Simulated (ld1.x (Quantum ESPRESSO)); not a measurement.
# A PAW potential for Ho, from input to tests

Aim: build the potential from the settings below, then test how well it stands in for the atom: other configurations, scattering, ghost states and the plane-wave cutoff that it needs.

Program: ld1.x (Quantum ESPRESSO) 7.5. Reference atom: PBEsol, scalar-relativistic, spherical and spin-unpolarised. All values are calculated.

### Step 1. Starting point

The settings as typed:

- element: holmium (Ho, Z = 67)
- type: PAW
- frozen core: [Kr] 4d10
- valence charge: 21
- reference configuration: 4f11 5s2 5p6 5d0 6s2 6p0
- partial waves: 5s (bound): rcut 1.90, rcutus 2.05 bohr; 6s (bound): rcut 1.90, rcutus 2.05 bohr; 5p (bound): rcut 2.35, rcutus 2.65 bohr; 6p (bound, empty): rcut 2.35, rcutus 2.65 bohr; 5d (bound, empty): rcut 3.10, rcutus 3.80 bohr; 5d channel at 0.45 Ry: rcut 3.10, rcutus 3.80 bohr; 4f (bound): rcut 1.25, rcutus 1.45 bohr; 4f channel at 0.55 Ry: rcut 1.25, rcutus 1.45 bohr
- local potential: all-electron potential smoothed inside 1.15 bohr (lloc = -1)
- core correction: Bessel-smoothed model core inside 1.40 bohr
- augmentation charge: PSQ, inside the norm-conserving radii

The outer shells as boxes (Hund's rule for the drawing; the calculation is spin-unpolarised):

```
[Kr] core
4d [↑↓][↑↓][↑↓][↑↓][↑↓]
4f [↑↓][↑↓][↑↓][↑↓][↑ ][↑ ][↑ ]
5s [↑↓]
5p [↑↓][↑↓][↑↓]
5d [  ][  ][  ][  ][  ]
6s [↑↓]
6p [  ][  ][  ]
```

The nodes and maxima of the atom's own shells, from an earlier all-electron run, set the scale for the radii.

All-electron outer shells of the reference configuration (PBEsol, scalar-relativistic, ld1.x):

| shell | level (eV) | outermost node (bohr) | outermost maximum (bohr) |
| --- | --- | --- | --- |
| 4p | -302.67 | 0.27 | 0.51 |
| 4d | -159.03 | 0.25 | 0.53 |
| 5s | -50.42 | 0.61 | 1.13 |
| 5p | -25.90 | 0.66 | 1.29 |
| 6s | -3.81 | 1.54 | 3.43 |
| 4f | -3.19 | – | 0.53 |
| 6p | -1.13 | 1.90 | 4.75 |
| 5d | -1.06 | 0.75 | 2.11 |

### Step 2. Generation

The input, Ho.in:

```
 &input
   title='Ho', zed=67., rel=1, dft='PBESOL', iswitch=3,
   config='[Xe] 4f11 5d0 6s2 6p0',
   nld=4, rlderiv=4.10, eminld=-6.0, emaxld=5.0, deld=0.02
 /
 &inputp
   pseudotype=3, lpaw=.true., tm=.true., lloc=-1, rcloc=1.15,
   nlcc=.true., new_core_ps=.true., rcore=1.40,
   which_augfun='PSQ', rmatch_augfun_nc=.true.,
   file_pseudopw='Ho.UPF', file_wfcaegen='ae.wfc', file_wfcncgen='nc.wfc', file_beta='beta', file_chi='chi', file_wfcusgen='us.wfc'
 /
8
5S  1  0   2.00   0.00  1.90  2.05  0.0
6S  2  0   2.00   0.00  1.90  2.05  0.0
5P  2  1   6.00   0.00  2.35  2.65  0.0
6P  3  1   0.00   0.00  2.35  2.65  0.0
5D  3  2   0.00   0.00  3.10  3.80  0.0
5D  3  2   0.00   0.45  3.10  3.80  0.0
4F  4  3  11.00   0.00  1.25  1.45  0.0
4F  4  3   0.00   0.55  1.25  1.45  0.0
 &test
   configts(1)='4f11 5s2 5p6 5d0 6s2 6p0'
 /
```

Started as:

```
$ ld1.x < Ho.in > Ho.out
```

The output, Ho.out (without the banner and most projector matrices):

```text
     Program LD1 v.7.5
     --------------------------- All-electron run ----------------------------

     Ho
     scalar relativistic calculation

     atomic number is 67.00
     dft =PBESOL   lsd =0 sic =0 latt =0  beta=0.20 tr2=1.0E-14
     Exchange-correlation= PBESOL
                           (   1   4  10   8   0   0   0)
     mesh =1265 r(mesh) =  99.01857 a.u. xmin = -7.00 dx = 0.01250
     1 Ry =  13.60569312 eV, c = 137.03599908

     n l     nl                  e(Ry)          e(Ha)          e(eV)
     1 0     1S 1( 2.00)     -4077.6071     -2038.8036    -55478.6712
     2 0     2S 1( 2.00)      -682.0641      -341.0320     -9279.9548
     2 1     2P 1( 6.00)      -604.2869      -302.1434     -8221.7421
     3 0     3S 1( 2.00)      -152.3181       -76.1590     -2072.3932
     3 1     3P 1( 6.00)      -128.5556       -64.2778     -1749.0882
     4 0     4S 1( 2.00)       -30.0656       -15.0328      -409.0635
     4 1     4P 1( 6.00)       -22.2458       -11.1229      -302.6697
     3 2     3D 1(10.00)       -98.4044       -49.2022     -1338.8605
     5 0     5S 1( 2.00)        -3.7056        -1.8528       -50.4178
     5 1     5P 1( 6.00)        -1.9033        -0.9517       -25.8962
     4 2     4D 1(10.00)       -11.6885        -5.8443      -159.0303
     4 3     4F 1(11.00)        -0.2342        -0.1171        -3.1868
     5 2     5D 1( 0.00)        -0.0778        -0.0389        -1.0587
     6 0     6S 1( 2.00)        -0.2797        -0.1399        -3.8059
     6 1     6P 1( 0.00)        -0.0828        -0.0414        -1.1269

     final scf error:  9.6E-15 reached in  30 iterations

     Etot =  -25224.498643 Ry,  -12612.249321 Ha, -343196.787715 eV

     Ekin =   27281.050654 Ry,   13640.525327 Ha,  371177.603276 eV
     Encl =  -61828.697018 Ry,  -30914.348509 Ha, -841222.277822 eV
     Eh   =    9855.420429 Ry,    4927.710215 Ha,  134089.825957 eV
     Exc  =    -532.272708 Ry,    -266.136354 Ha,   -7241.939126 eV

     normalization and overlap integrals

     s(1S/1S) =  1.000000  <r> =   0.0207  <r2> =    0.0006  r(max) =   0.0132
     s(2S/2S) =  1.000000  <r> =   0.0881  <r2> =    0.0092  r(max) =   0.0749
     s(2P/2P) =  1.000000  <r> =   0.0781  <r2> =    0.0074  r(max) =   0.0605
     s(3S/3S) =  1.000000  <r> =   0.2299  <r2> =    0.0604  r(max) =   0.2113
     s(3P/3P) =  1.000000  <r> =   0.2289  <r2> =    0.0607  r(max) =   0.2086
     s(4S/4S) =  1.000000  <r> =   0.5189  <r2> =    0.3040  r(max) =   0.4821
     s(4P/4P) =  1.000000  <r> =   0.5503  <r2> =    0.3446  r(max) =   0.5068
     s(3D/3D) =  1.000000  <r> =   0.2079  <r2> =    0.0507  r(max) =   0.1687
     s(5S/5S) =  1.000000  <r> =   1.2765  <r2> =    1.8369  r(max) =   1.1278
     s(5P/5P) =  1.000000  <r> =   1.5214  <r2> =    2.6431  r(max) =   1.2941
     s(4D/4D) =  1.000000  <r> =   0.5966  <r2> =    0.4134  r(max) =   0.5261
     s(4F/4F) =  1.000001  <r> =   0.8560  <r2> =    1.0308  r(max) =   0.5261
     s(5D/5D) =  1.000000  <r> =   3.5465  <r2> =   16.4025  r(max) =   2.1071
     s(6S/6S) =  1.000000  <r> =   4.0473  <r2> =   18.6789  r(max) =   3.4308
     s(6P/6P) =  1.000000  <r> =   5.8534  <r2> =   39.7455  r(max) =   4.7484

     ------------------------ End of All-electron run ------------------------

     --------------------- Generating PAW atomic setup --------------------

      Generating local potential from pseudized AE potential:
      Matching radius rcloc =   1.1500

      Local pseudo, rcloc= 1.156 Estimated cut-off energy=    18.61 Ry

      Computing core charge for nlcc:

       r > 1.41 : true rho core
      Core charge pseudized with two Bessel functions
      Integrated core pseudo-charge :   3.08
      Wfc-us  5S rcutus= 2.055  Estimated cut-off energy=    13.03 Ry
      Wfc-us  6S rcutus= 2.055  Estimated cut-off energy=    26.20 Ry
      Wfc-us  5P rcutus= 2.639  Estimated cut-off energy=    12.41 Ry
      Wfc-us  6P rcutus= 2.639  Estimated cut-off energy=    23.21 Ry
      Wfc-us  5D rcutus= 3.839  Estimated cut-off energy=     7.74 Ry
      Wfc-us  5D rcutus= 3.839  Estimated cut-off energy=    13.90 Ry
      Wfc-us  4F rcutus= 1.448  Estimated cut-off energy=    75.99 Ry
      Wfc-us  4F rcutus= 1.448  Estimated cut-off energy=   104.28 Ry

     Required augmentation: PSQ   radius:    3.800000
      Problem with multipole  6  2:  6  2 l3=  4     -0.0000128

     Q pseudized with Bessel functions
     Expected ecutrho=     377.0021 due to l1=  3   l2=  3

     Estimated PAW energy = -821.432894 Ryd

     The PAW screened D coefficients
    15.49228     7.34801     0.00000     0.00000     0.00000     0.00000
     0.00000     0.00000
     7.34801     3.35831     0.00000     0.00000     0.00000     0.00000
     0.00000     0.00000
     0.00000     0.00000     0.52362     1.45775     0.00000     0.00000
     0.00000     0.00000
     0.00000     0.00000     1.45775     1.08881     0.00000     0.00000
     0.00000     0.00000
     0.00000     0.00000     0.00000     0.00000    -0.05835     0.08689
     0.00000     0.00000
     0.00000     0.00000     0.00000     0.00000     0.08689     0.05337
     0.00000     0.00000
     0.00000     0.00000     0.00000     0.00000     0.00000     0.00000
    -1.48251    -0.71144
     0.00000     0.00000     0.00000     0.00000     0.00000     0.00000
    -0.71144    -0.36995

     The PAW descreened D coefficients (US)
     5.13776     1.14451     0.00000     0.00000     0.00000     0.00000
     0.00000     0.00000
     1.14451     0.49248     0.00000     0.00000     0.00000     0.00000
     0.00000     0.00000
     0.00000     0.00000     4.82459    -0.01840     0.00000     0.00000
     0.00000     0.00000
     0.00000     0.00000    -0.01840    -2.01624     0.00000     0.00000
     0.00000     0.00000
     0.00000     0.00000     0.00000     0.00000     1.13364     2.43344
     0.00000     0.00000
     0.00000     0.00000     0.00000     0.00000     2.43344     1.81909
     0.00000     0.00000
     0.00000     0.00000     0.00000     0.00000     0.00000     0.00000
    17.32263    10.42687
     0.00000     0.00000     0.00000     0.00000     0.00000     0.00000
    10.42687     6.09918

     ------------------- End of pseudopotential generation -------------------

     [... the all-electron block is printed once more ...]


     Computing logarithmic derivative in   4.11269
     Computing logarithmic derivative in   4.11269
     Computing the partial wave expansion
     R is outside the sphere for l=    0 j= 0.00
     R is outside the sphere for l=    0 j= 0.00
     R is outside the sphere for l=    1 j= 0.00
     R is outside the sphere for l=    1 j= 0.00
     R is outside the sphere for l=    2 j= 0.00
     R is outside the sphere for l=    2 j= 0.00
     R is outside the sphere for l=    3 j= 0.00
     R is outside the sphere for l=    3 j= 0.00

     ---------------------- Testing the pseudopotential ----------------------

     Ho
     scalar relativistic calculation

     atomic number is 67.00   valence charge is 21.00
     dft = SLA  PW   PSX  PSC   lsd =0 sic =0 latt =0  beta=0.20 tr2=1.0E-14
     mesh =1265 r(mesh) =  99.01857 xmin = -7.00 dx = 0.01250

     n l     nl             e AE (Ry)        e PS (Ry)    De AE-PS (Ry)
     4 3     4F   1(11.00)       -0.23422       -0.23443        0.00021
     1 0     5S   1( 2.00)       -3.70564       -3.70581        0.00017
     2 1     5P   1( 6.00)       -1.90334       -1.90349        0.00016
     3 2     5D   1( 0.00)       -0.07781       -0.07788        0.00007
     2 0     6S   1( 2.00)       -0.27972       -0.27977        0.00005
     3 1     6P   1( 0.00)       -0.08283       -0.08287        0.00004

     eps = 6.8E-16  iter = 11

     Etot =  -25224.498643 Ry,  -12612.249321 Ha, -343196.787715 eV
     Etotps =  -821.432901 Ry,    -410.716451 Ha,  -11176.163976 eV

     Ekin =     637.120092 Ry,     318.560046 Ha,    8668.460458 eV
     Encl =   -1252.757942 Ry,    -626.378971 Ha,  -17044.640110 eV
     Ehrt =     326.477267 Ry,     163.238633 Ha,    4441.949502 eV
     Ecxc =    -532.272319 Ry,    -266.136159 Ha,   -7241.933825 eV
     (Ecc =      -4.246882 Ry,      -2.123441 Ha,     -57.781779 eV)

     ---------------------- End of pseudopotential test ----------------------
```

It took 2.4 s on 1 thread of Neoverse-V1, shared host. This counts the later configuration tests of the new file too.

Partial waves on a coarse radial grid (AE all-electron, PS pseudo):

```tsv
r (bohr)	6p AE	6p PS	6s AE	6s PS
0.190	-0.0608	-0.0355	-0.0962	-0.2169
0.380	0.0910	-0.1304	0.1453	-0.3890
0.570	0.0503	-0.2547	0.0350	-0.4843
0.760	-0.0686	-0.3695	-0.1603	-0.4922
0.950	-0.1501	-0.4403	-0.2458	-0.4235
1.140	-0.1763	-0.4478	-0.2218	-0.3038
1.330	-0.1598	-0.3920	-0.1325	-0.1623
1.520	-0.1171	-0.2904	-0.0159	-0.0222
1.710	-0.0605	-0.1689	0.1038	0.1041
1.900	0.0014	-0.0523	0.2136	0.2139
2.090	0.0634	0.0446	0.3077	0.3077
2.280	0.1225	0.1189	0.3843	0.3843
2.470	0.1771	0.1770	0.4443	0.4443
2.660	0.2266	0.2266	0.4892	0.4892
2.850	0.2708	0.2708	0.5210	0.5210
3.040	0.3097	0.3097	0.5417	0.5417
3.230	0.3434	0.3434	0.5531	0.5531
3.420	0.3721	0.3721	0.5564	0.5564
3.610	0.3961	0.3961	0.5531	0.5531
3.800	0.4155	0.4155	0.5442	0.5442
3.990	0.4306	0.4306	0.5309	0.5309
4.180	0.4417	0.4417	0.5141	0.5141
4.370	0.4492	0.4492	0.4945	0.4945
4.560	0.4534	0.4534	0.4729	0.4729
4.750	0.4546	0.4546	0.4499	0.4499
4.940	0.4530	0.4530	0.4260	0.4260
```

### Step 3. Configuration tests

The input, Ho.test.in:

```
 &input
   title='Ho', zed=67., rel=1, dft='PBESOL', iswitch=2,
   config='[Xe] 4f11 5d0 6s2 6p0'
 /
 &test
   file_pseudo='Ho.UPF', nconf=8,
   configts(1)='4f11 5s2 5p6 5d0 6s2 6p0',
   configts(2)='4f11 5s2 5p6 5d0 6s1 6p0',
   configts(3)='4f11 5s2 5p6 5d0 6s0 6p0',
   configts(4)='4f10 5s2 5p6 5d0 6s0 6p0',
   configts(5)='4f11 5s1 5p6 5d0 6s2 6p0',
   configts(6)='4f12 5s2 5p6 5d0 6s0 6p0',
   configts(7)='4f10 5s2 5p6 5d1 6s1 6p0',
   configts(8)='4f11 5s2 5p6 5d0 6s0 6p2'
 /
```

Started as:

```
$ ld1.x < Ho.test.in > Ho.test.out
```

Ho.test.out, the pseudopotential blocks:

```text
     ---------------------- Testing the pseudopotential ----------------------

     Ho
     scalar relativistic calculation

     atomic number is 67.00   valence charge is 21.00
     dft =SLA  PW   PSX  PSC   lsd =0 sic =0 latt =0  beta=0.20 tr2=1.0E-14
     mesh =1265 r(mesh) =  99.01857 xmin = -7.00 dx = 0.01250

     n l     nl             e AE (Ry)        e PS (Ry)    De AE-PS (Ry)
     4 3     4F   1(11.00)       -0.23422       -0.23443        0.00021
     1 0     5S   1( 2.00)       -3.70564       -3.70581        0.00017
     2 1     5P   1( 6.00)       -1.90334       -1.90349        0.00016
     3 2     5D   1( 0.00)       -0.07781       -0.07788        0.00007
     2 0     6S   1( 2.00)       -0.27972       -0.27977        0.00005
     3 1     6P   1( 0.00)       -0.08283       -0.08287        0.00004

     eps = 3.3E-15  iter = 11

     Etot =  -25224.498643 Ry,  -12612.249321 Ha, -343196.787714 eV
     Etotps =  -821.432901 Ry,    -410.716450 Ha,  -11176.163971 eV

     Ekin =     637.120091 Ry,     318.560045 Ha,    8668.460434 eV
     Encl =   -1252.757939 Ry,    -626.378970 Ha,  -17044.640081 eV
     Ehrt =     326.477267 Ry,     163.238633 Ha,    4441.949501 eV
     Ecxc =    -532.272319 Ry,    -266.136159 Ha,   -7241.933825 eV
     (Ecc =      -4.246882 Ry,      -2.123441 Ha,     -57.781779 eV)

     ---------------------- End of pseudopotential test ----------------------

     ---------------------- Testing the pseudopotential ----------------------

     Ho
     [...]
     n l     nl             e AE (Ry)        e PS (Ry)    De AE-PS (Ry)
     4 3     4F   1(11.00)       -0.71335       -0.71313       -0.00022
     1 0     5S   1( 2.00)       -4.19017       -4.19088        0.00072
     2 1     5P   1( 6.00)       -2.38671       -2.38734        0.00063
     3 2     5D   1( 0.00)       -0.49837       -0.50106        0.00270
     2 0     6S   1( 1.00)       -0.65706       -0.65712        0.00007
     3 1     6P   1( 0.00)       -0.39781       -0.39931        0.00150

     eps = 7.4E-15  iter = 12

     Etot =  -25224.033918 Ry,  -12612.016959 Ha, -343190.464806 eV
     Etotps =  -820.967959 Ry,    -410.483980 Ha,  -11169.838117 eV
     dEtot_ae =       0.464725 Ry
     dEtot_ps =       0.464942 Ry,   Delta E=      -0.000217 Ry

     [...]
     ---------------------- End of pseudopotential test ----------------------

     ---------------------- Testing the pseudopotential ----------------------

     Ho
     [...]
     n l     nl             e AE (Ry)        e PS (Ry)    De AE-PS (Ry)
     4 3     4F   1(11.00)       -1.27202       -1.27615        0.00414
     1 0     5S   1( 2.00)       -4.75600       -4.76066        0.00466
     2 1     5P   1( 6.00)       -2.94826       -2.95202        0.00376
     3 2     5D   1( 0.00)       -0.98869       -1.00156        0.01287  !
     2 0     6S   1( 0.00)       -1.06666       -1.06716        0.00050
     3 1     6P   1( 0.00)       -0.73905       -0.75384        0.01479  !

     eps = 6.3E-15  iter = 15

     Etot =  -25223.174249 Ry,  -12611.587125 Ha, -343178.768425 eV
     Etotps =  -820.107741 Ry,    -410.053870 Ha,  -11158.134250 eV
     dEtot_ae =       1.324393 Ry
     dEtot_ps =       1.325160 Ry,   Delta E=      -0.000767 Ry

     [...]
     ---------------------- End of pseudopotential test ----------------------
```

5 tests gave no usable energy difference (4f10 5s2 5p6 5d0 6s0 6p0; 4f11 5s1 5p6 5d0 6s2 6p0; 4f12 5s2 5p6 5d0 6s0 6p0; 4f10 5s2 5p6 5d1 6s1 6p0; others); the test run stopped with "negative rho".

Energies count from the reference configuration 4f11 5s2 5p6 5d0 6s2 6p0; the error is all-electron less pseudo.

| valence configuration | charge | ΔE all-electron (eV) | error AE − PS (meV) |
| --- | --- | --- | --- |
| 4f11 5s2 5p6 5d0 6s1 6p0 | +1 | 6.323 | -3.0 |
| 4f11 5s2 5p6 5d0 6s0 6p0 | +2 | 18.019 | -10 |

### Step 4. Scattering by logarithmic derivatives

Taken from the files of the generation run. The phase is arctan(r·u′/u) with u = r·R, unwrapped, with energies in Ry. A pole is an energy at which the radial function vanishes at the test radius. The pseudo phase is shifted by a multiple of π to meet the all-electron one at the reference energy. Levels narrower than the energy grid can be missing from the poles. Left out: p, d, where the overlap operator is not positive , so their phases aren't trusted. The last column is the largest difference on the grid between −1 and +1 Ry.

```tsv
channel	radius (bohr)	reference (Ry)	poles AE	poles PS	window around the reference with phases within 0.05 rad (Ry)	largest difference near zero (rad)
s	4.11	-0.28	-3.71, 0.37, 3.78	-3.71, 0.37, 3.85	below 1.8	0.000
f	4.11	-0.23	-0.23, 1.83, 4.67	-0.23, 1.83, 4.67	the whole range	0.000
```

Phases (rad) along the scan:

```tsv
E (Ry)	s AE	s PS	f AE	f PS
-6.00	1.468	1.468	1.474	1.474
-5.48	1.462	1.462	1.470	1.470
-4.96	1.456	1.456	1.465	1.465
-4.44	1.449	1.449	1.460	1.460
-3.92	1.439	1.439	1.453	1.453
-3.40	-1.712	-1.712	1.446	1.446
-2.88	-1.728	-1.728	1.436	1.436
-2.36	-1.748	-1.748	1.424	1.424
-1.84	-1.781	-1.781	1.408	1.408
-1.32	-1.841	-1.841	1.385	1.385
-0.80	-2.014	-2.014	1.349	1.349
-0.28	-3.751	-3.751	1.249	1.249
0.24	-4.661	-4.661	-1.999	-1.999
0.76	-4.824	-4.824	-2.935	-2.936
1.28	-5.005	-5.002	-4.468	-4.468
1.80	-5.986	-5.932	-4.705	-4.705
2.32	-7.534	-7.520	-4.846	-4.846
2.84	-7.737	-7.730	-5.223	-5.222
3.36	-7.813	-7.808	-7.447	-7.445
3.88	-7.862	-7.856	-7.739	-7.738
4.40	-7.905	-7.897	-7.825	-7.824
4.92	-7.959	-7.943	-7.880	-7.878
```

### Step 5. Cutoff and ghost test in a Bessel basis

A separate test, outside the generator: the pseudo-atom's Hamiltonian at the reference potential is diagonalised in spherical Bessel functions j_l(qr) that vanish at 20 bohr, with q² up to the cutoff.

No cutoffs are read. The overlap operator is not positive in p, d (lowest eigenvalue -1.738), so the test is not defined there. Ghost test: ghost state, bound below the all-electron valence or empty levels of the same l: s at -101.2 eV (p, d not tested).

### Step 6. Outcome

```
                                                quantity                                                     value
                                                 cutoffs                                            not determined
                                            bound ghosts                                           s at -101.19 eV
                            largest test error (AE − PS)  -10 meV, for 4f11 5s2 5p6 5d0 6s0 6p0 (5 tests unsolved)
largest phase difference near zero energy, channels read                                                 0.000 rad
         lowest eigenvalue of the overlap (Bessel basis)                                                -1.738 (d)
               density cutoff estimated by the generator                                                    377 Ry
```

What this shows: It has a bound ghost (s), a state that the atom doesn't have, and that rules the file out. The overlap operator is not positive definite in p, d, so a plane-wave run would break down once the basis is large enough. The worst unpolarised test, 4f11 5s2 5p6 5d0 6s0 6p0, is off by 10 meV on 18.0 eV; by total energies transferability rates as good where solved. Atomic tests can pass in spite of a ghost, since they solve only for the levels asked. The test run broke off, so later configurations gave nothing; the verdict rests on few tests. No cutoffs are read. Near zero energy the phases of the channels with partial waves that could be evaluated agree within 0.001 rad. All of this concerns the isolated atom, not yet a solid.
